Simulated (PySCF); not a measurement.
# C₁₀H₉ClO₂: NMR shifts at several levels of theory

How much do the NMR shifts of C₁₀H₉ClO₂ (`C=CCOc1ccccc1C(=O)Cl`) depend on the level of theory, and what does each level cost?

The runs use PySCF 2.14.0, with density-fitted response routines of our own; the level of theory stands in each step. All values are computed, except where a source is named. Atoms count from 0, in the outputs and in this text.

### 1 The molecule as given

22 atoms, charge 0, multiplicity 1; geometry from: GFN2-xTB.

Bonds of the start (Å): C0–C1 1.32, C1–C2 1.50, C2–O3 1.42, O3–C4 1.34, C4–C5 1.40, C5–C6 1.38, C6–C7 1.39, C7–C8 1.38, C8–C9 1.40, C9–C10 1.46, C10–O11 1.19, C10–Cl12 1.77, C9–C4 1.41, C0–H13 1.08, C0–H14 1.08, C1–H15 1.08, C2–H16 1.10, C2–H17 1.10, C5–H18 1.08, C6–H19 1.08, C7–H20 1.08, C8–H21 1.08.

### 2 Relaxing the molecule at PBE0-D3(BJ)/def2-SVP

What the job is given:

```
{"job": {"xc": "PBE0", "basis": "def2-SVP", "d3": "d3bj", "grid": 1, "kind": "geom"}, "charge": 0, "multiplicity": 1}
C      4.460120    -0.708970    -0.736440
C      3.391350    -0.400380    -0.028700
C      2.138020    -1.221400     0.002400
O      1.039950    -0.327190    -0.056030
C     -0.216450    -0.800280    -0.020570
C     -0.539480    -2.156260     0.046540
C     -1.855580    -2.576520     0.020310
C     -2.888760    -1.660000    -0.094620
C     -2.589640    -0.316200    -0.164060
C     -1.269160     0.135830    -0.104530
C     -1.095990     1.588560    -0.145410
O     -1.817550     2.370920    -0.680120
Cl     0.272780     2.197120     0.791770
H      4.497820    -1.589350    -1.357680
H      5.346020    -0.099250    -0.716080
H      3.354710     0.487800     0.585150
H      2.101090    -1.793810     0.942690
H      2.112550    -1.922480    -0.842080
H      0.242990    -2.894570     0.119270
H     -2.072800    -3.632510     0.081350
H     -3.913820    -1.992820    -0.129590
H     -3.372520     0.421820    -0.249060
```

Log:

```text
step   0  E = -995.81755988  max force = 0.017105
step   1  E = -995.81806808  max force = 0.011200
step   2  E = -995.81986159  max force = 0.005654
step   3  E = -995.81987527  max force = 0.005056
step   4  E = -995.82033989  max force = 0.001584
step   5  E = -995.82038474  max force = 0.001082
step   6  E = -995.82043261  max force = 0.000813
step   7  E = -995.82046036  max force = 0.000842
step   8  E = -995.82049814  max force = 0.000856
step   9  E = -995.82051711  max force = 0.000521
step  10  E = -995.82051846  max force = 0.000412
optimisation converged
```

Run time: 3.8 min. Hardware: 8 threads of Intel Xeon Platinum 8259CL at 2.50GHz (Skylake/Cascade Lake), shared host.

Along the way:

| step | energy from step 0 (eV) | largest force component (eV/Å) |
| --- | --- | --- |
| 0 | 0.0000 | 0.8796 |
| 1 | -0.0138 | 0.5759 |
| 2 | -0.0626 | 0.2907 |
| 3 | -0.0630 | 0.2600 |
| 4 | -0.0756 | 0.0815 |
| 5 | -0.0769 | 0.0556 |
| 6 | -0.0782 | 0.0418 |
| 7 | -0.0789 | 0.0433 |
| 8 | -0.0800 | 0.0440 |
| 9 | -0.0805 | 0.0268 |
| 10 | -0.0805 | 0.0212 |

Close pairs (by a distance rule), those that changed most:

| bond | before (Å) | after (Å) | change (Å) |
| --- | --- | --- | --- |
| C9–C10 | 1.464 | 1.482 | +0.019 |
| C0–H14 | 1.076 | 1.093 | +0.017 |
| C0–H13 | 1.078 | 1.095 | +0.017 |
| C10–Cl12 | 1.767 | 1.783 | +0.016 |
| C1–H15 | 1.080 | 1.096 | +0.015 |
| C7–H20 | 1.078 | 1.091 | +0.013 |
| C0–C1 | 1.318 | 1.331 | +0.013 |
| C6–H19 | 1.080 | 1.093 | +0.013 |

The final coordinates are the input of the step that follows.

| at the end point | value |
| --- | --- |
| point group (found at 0.08 Å tolerance) | C1 |
| rotational constants (GHz, main isotopes) | 0.867, 0.558, 0.359 |
| dipole moment (D) | 4.66 |

### 3 Shielding tensors: PBE0/pcSseg-1

What the job is given:

```
{"job": {"kind": "nmr", "xc": "PBE0", "basis": "pcSseg-1", "pop": false}, "charge": 0, "multiplicity": 1}
C      4.469309    -0.695481    -0.702566
C      3.380814    -0.417178     0.011787
C      2.133235    -1.235004    -0.004780
O      1.041744    -0.357062    -0.178535
C     -0.210694    -0.811159    -0.085950
C     -0.533294    -2.172110    -0.001834
C     -1.863764    -2.580979     0.020038
C     -2.899338    -1.652465    -0.057236
C     -2.585121    -0.302271    -0.144040
C     -1.256423     0.139413    -0.127626
C     -1.075408     1.609730    -0.184065
O     -1.808318     2.361506    -0.741215
Cl     0.261173     2.260633     0.801036
H      4.502088    -1.547940    -1.388907
H      5.371351    -0.083494    -0.627915
H      3.356973     0.449715     0.681349
H      2.019256    -1.775897     0.954905
H      2.165478    -1.986799    -0.814182
H      0.257927    -2.920679     0.028355
H     -2.088949    -3.648054     0.087313
H     -3.941219    -1.976856    -0.051298
H     -3.371171     0.452489    -0.210123
```

Method: GIAO PBE0/pcSseg-1 NMR shielding, non-relativistic, gas phase.

Log:

```text
coarse grid: 20240 points
cycle   1  E = -995.9645197338  dE =  2.339e+00  |g| = 9.552e-01  |ddm| = 4.684e+00
cycle   2  E = -995.4062958650  dE =  5.582e-01  |g| = 1.969e+00  |ddm| = 2.594e+00
cycle   3  E = -996.1309604302  dE = -7.247e-01  |g| = 2.852e-01  |ddm| = 2.005e+00
cycle   4  E = -996.1473801521  dE = -1.642e-02  |g| = 1.003e-01  |ddm| = 3.961e-01
cycle   5  E = -996.1489706801  dE = -1.591e-03  |g| = 3.641e-02  |ddm| = 1.095e-01
cycle   6  E = -996.1492379238  dE = -2.672e-04  |g| = 9.632e-03  |ddm| = 4.143e-02
cycle   7  E = -996.1492574416  dE = -1.952e-05  |g| = 3.305e-03  |ddm| = 1.234e-02
cycle   8  E = -996.1492598784  dE = -2.437e-06  |g| = 1.078e-03  |ddm| = 4.068e-03
final grid: 194592 points
cycle   9  E = -996.2471047891  dE = -3.741e-05  |g| = 1.553e-02  |ddm| = 5.697e-02
cycle  10  E = -996.2470057473  dE =  9.904e-05  |g| = 2.784e-02  |ddm| = 3.581e-02
cycle  11  E = -996.2471497031  dE = -1.440e-04  |g| = 3.669e-03  |ddm| = 2.519e-02
cycle  12  E = -996.2471523344  dE = -2.631e-06  |g| = 7.770e-04  |ddm| = 3.342e-03
cycle  13  E = -996.2471524334  dE = -9.899e-08  |g| = 2.581e-04  |ddm| = 9.948e-04
cycle  14  E = -996.2471524475  dE = -1.407e-08  |g| = 6.194e-05  |ddm| = 3.484e-04
cycle  15  E = -996.2471524482  dE = -7.406e-10  |g| = 3.318e-05  |ddm| = 9.238e-05
cycle  16  E = -996.2471524485  dE = -2.854e-10  |g| = 4.725e-06  |ddm| = 3.357e-05
converged SCF energy = -996.2471524485

GIAO shielding tensors (ppm)
atom      isotropic    diamagn.    paramagn.     s11        s22        s33       span
  0 C       58.221     251.932    -193.711    -56.818     72.380    159.100    215.917
  1 C       41.648     252.969    -211.321    -79.948     51.721    153.171    233.119
  2 C      113.351     246.141    -132.790     94.548    102.274    143.231     48.683
  3 O      198.762     405.473    -206.712    100.975    218.053    277.256    176.280
  4 C       21.717     248.961    -227.244    -50.620     -1.700    117.470    168.090
  5 C       70.275     258.657    -188.382    -20.337     54.338    176.825    197.163
  6 C       43.460     253.825    -210.366    -69.188     27.241    172.325    241.513
  7 C       60.296     255.378    -195.082    -44.301     49.339    175.851    220.152
  8 C       44.931     246.023    -201.091    -58.813     25.570    168.037    226.850
  9 C       56.124     263.476    -207.352     -9.137     32.278    145.230    154.367
 10 C        8.888     247.240    -238.352    -96.663     49.240     74.087    170.749
 11 O     -253.878     396.951    -650.829   -655.131   -349.318    242.816    897.947
 12 Cl     465.955    1148.898    -682.943     69.399    384.370    944.096    874.697
 13 H       25.594      28.862      -3.269     22.150     24.911     29.720      7.570
 14 H       25.636      25.994      -0.357     22.755     24.571     29.583      6.828
 15 H       24.589      30.549      -5.960     22.572     22.630     28.564      5.992
 16 H       26.857      30.931      -4.074     23.334     26.604     30.634      7.299
 17 H       27.041      32.152      -5.111     22.501     26.744     31.876      9.375
 18 H       24.523      32.754      -8.231     19.878     23.952     29.739      9.861
 19 H       23.695      28.585      -4.891     20.364     23.990     26.730      6.366
 20 H       24.180      28.200      -4.020     20.724     25.390     26.426      5.702
 21 H       23.497      30.721      -7.224     19.625     23.093     27.774      8.149
```

Run time: 69 s. Hardware: 8 threads of Intel Xeon Platinum 8259CL at 2.50GHz (Skylake/Cascade Lake), shared host.

Shifts follow as δ = σ(reference) − σ, with reference shieldings (ppm) from runs at the same level and on the same kind of geometry: ¹H TMS 31.27, ¹³C TMS 184.4, ¹⁷O H2O 334.6, ³⁵Cl HCl 943. The references are single molecules in the gas phase, so shifts against H2O, NH3, PH3, H3PO4 or CFCl3 are not on the usual liquid scales and can be off by tens of ppm. Atoms listed in one row are averaged.

| atoms | environment | σ (ppm) | δ (ppm) | δ scaled to CDCl3 |
| --- | --- | --- | --- | --- |
| C10 | carbonyl carbon bonded to Cl | 8.9 | 175.5 | 169.9 |
| C4 | aromatic carbon bearing oxygen | 21.7 | 162.7 | 157.5 |
| C1 | alkene CH | 41.6 | 142.8 | 138.1 |
| C6 | aromatic CH | 43.5 | 140.9 | 136.4 |
| C8 | aromatic CH | 44.9 | 139.5 | 134.9 |
| C9 | substituted aromatic carbon | 56.1 | 128.3 | 124.1 |
| C0 | terminal =CH2 carbon | 58.2 | 126.2 | 122.0 |
| C7 | aromatic CH | 60.3 | 124.1 | 120.0 |
| C5 | aromatic CH | 70.3 | 114.1 | 110.3 |
| C2 | allylic sp3 CH2 bonded to O | 113.4 | 71.1 | 68.5 |
| H21 | hydrogen on an aromatic CH | 23.50 | 7.77 | 7.58 |
| H19 | hydrogen on an aromatic CH | 23.69 | 7.57 | 7.39 |
| H20 | hydrogen on an aromatic CH | 24.18 | 7.09 | 6.93 |
| H18 | hydrogen on an aromatic CH | 24.52 | 6.74 | 6.61 |
| H15 | hydrogen on an alkene CH | 24.59 | 6.68 | 6.55 |
| H13 | hydrogen on a terminal =CH2 carbon | 25.59 | 5.67 | 5.59 |
| H14 | hydrogen on a terminal =CH2 carbon | 25.64 | 5.63 | 5.55 |
| H16, H17 | hydrogen on an allylic sp3 CH2 bonded to O | 26.95 | 4.32 | 4.31 |
| O11 | carbonyl oxygen | -253.9 | 588.4 | – |
| O3 | ether oxygen | 198.8 | 135.8 | – |
| Cl12 | chlorine bonded to C | 466 | 477 | – |

The scaled column applies a straight-line fit of computed shieldings to shifts measured in CDCl3, with any fitted terms for Cl, Br or S neighbours (root-mean-square error 0.21 ppm for H, 2.0 ppm for C).

Ring of atoms C4, C5, C6, C7, C8, C9: NICS(0) -9.3, NICS(1) -10.7, NICS(1)zz -24.9 ppm (means of both faces).

### 4 NMR shieldings: PBE/pcSseg-1

The job, as its differences from that of step 3:

```diff
@@ -1,2 +1,2 @@
-{"job": {"kind": "nmr", "xc": "PBE0", "basis": "pcSseg-1", "pop": false}, "charge": 0, "multiplicity": 1}
+{"job": {"kind": "nmr", "xc": "PBE", "basis": "pcSseg-1", "pop": false}, "charge": 0, "multiplicity": 1}
 C      4.469309    -0.695481    -0.702566
```

Method: GIAO PBE/pcSseg-1 NMR shielding, non-relativistic, gas phase.

Log:

```text
coarse grid: 20240 points
cycle   1  E = -995.8244444897  dE =  1.925e+00  |g| = 1.080e+00  |ddm| = 4.785e+00
cycle   2  E = -994.2691719446  dE =  1.555e+00  |g| = 2.903e+00  |ddm| = 3.979e+00
cycle   3  E = -995.9613050825  dE = -1.692e+00  |g| = 6.506e-01  |ddm| = 3.474e+00
cycle   4  E = -996.0554570370  dE = -9.415e-02  |g| = 2.022e-01  |ddm| = 8.914e-01
cycle   5  E = -996.0594034774  dE = -3.946e-03  |g| = 1.366e-01  |ddm| = 3.111e-01
cycle   6  E = -996.0635264237  dE = -4.123e-03  |g| = 3.823e-02  |ddm| = 1.763e-01
cycle   7  E = -996.0638751608  dE = -3.487e-04  |g| = 1.455e-02  |ddm| = 4.874e-02
cycle   8  E = -996.0639232302  dE = -4.807e-05  |g| = 5.603e-03  |ddm| = 1.727e-02
cycle   9  E = -996.0639309179  dE = -7.688e-06  |g| = 1.310e-03  |ddm| = 5.812e-03
final grid: 194592 points
cycle  10  E = -996.1963994369  dE =  1.509e-05  |g| = 2.789e-02  |ddm| = 8.095e-02
cycle  11  E = -996.1955173850  dE =  8.821e-04  |g| = 7.244e-02  |ddm| = 8.430e-02
cycle  12  E = -996.1965287748  dE = -1.011e-03  |g| = 1.136e-02  |ddm| = 6.873e-02
cycle  13  E = -996.1965557064  dE = -2.693e-05  |g| = 2.596e-03  |ddm| = 1.132e-02
cycle  14  E = -996.1965569672  dE = -1.261e-06  |g| = 8.727e-04  |ddm| = 3.593e-03
cycle  15  E = -996.1965571265  dE = -1.593e-07  |g| = 3.178e-04  |ddm| = 1.210e-03
cycle  16  E = -996.1965571541  dE = -2.759e-08  |g| = 7.547e-05  |ddm| = 3.557e-04
cycle  17  E = -996.1965571555  dE = -1.327e-09  |g| = 2.607e-05  |ddm| = 9.818e-05
cycle  18  E = -996.1965571556  dE = -1.544e-10  |g| = 9.408e-06  |ddm| = 2.767e-05
converged SCF energy = -996.1965571556

GIAO shielding tensors (ppm)
atom      isotropic    diamagn.    paramagn.     s11        s22        s33       span
  0 C       56.023     250.785    -194.762    -52.377     66.276    154.171    206.549
  1 C       38.398     252.963    -214.565    -76.731     44.567    147.358    224.089
  2 C      106.433     246.955    -140.522     87.374     95.505    136.419     49.044
  3 O      179.800     404.854    -225.054     78.674    196.969    263.758    185.084
  4 C       20.110     249.858    -229.748    -44.478     -4.932    109.742    154.220
  5 C       67.749     258.319    -190.569    -20.478     52.154    171.572    192.051
  6 C       42.713     252.818    -210.105    -65.236     27.608    165.768    231.003
  7 C       57.725     254.384    -196.659    -43.651     47.496    169.331    212.982
  8 C       44.178     244.991    -200.814    -54.357     26.147    160.743    215.101
  9 C       52.978     263.387    -210.409     -8.524     28.847    138.610    147.134
 10 C        6.148     248.154    -242.007    -90.277     40.451     68.269    158.546
 11 O     -239.496     397.190    -636.686   -610.552   -329.030    221.094    831.647
 12 Cl     428.653    1148.964    -720.311     32.299    360.302    893.358    861.058
 13 H       25.577      29.000      -3.423     22.244     25.125     29.363      7.119
 14 H       25.651      25.984      -0.332     22.885     24.753     29.315      6.430
 15 H       24.531      30.858      -6.327     22.477     22.751     28.366      5.889
 16 H       26.644      30.855      -4.212     23.380     26.310     30.241      6.861
 17 H       26.916      32.078      -5.162     22.647     26.516     31.585      8.938
 18 H       24.569      32.822      -8.253     20.282     23.714     29.709      9.427
 19 H       23.815      28.631      -4.815     20.698     23.938     26.810      6.112
 20 H       24.252      28.215      -3.964     21.115     25.142     26.498      5.383
 21 H       23.660      31.021      -7.361     20.085     23.088     27.807      7.722
```

Run time: 50 s. Hardware: 8 threads of Intel Xeon Platinum 8259CL at 2.50GHz (Skylake/Cascade Lake), shared host.

Key values: δ C10 173.9, C4 159.9, C1 141.6, C6 137.3, H21 7.54, H19 7.38 ppm.

[end of part 1 of 2]
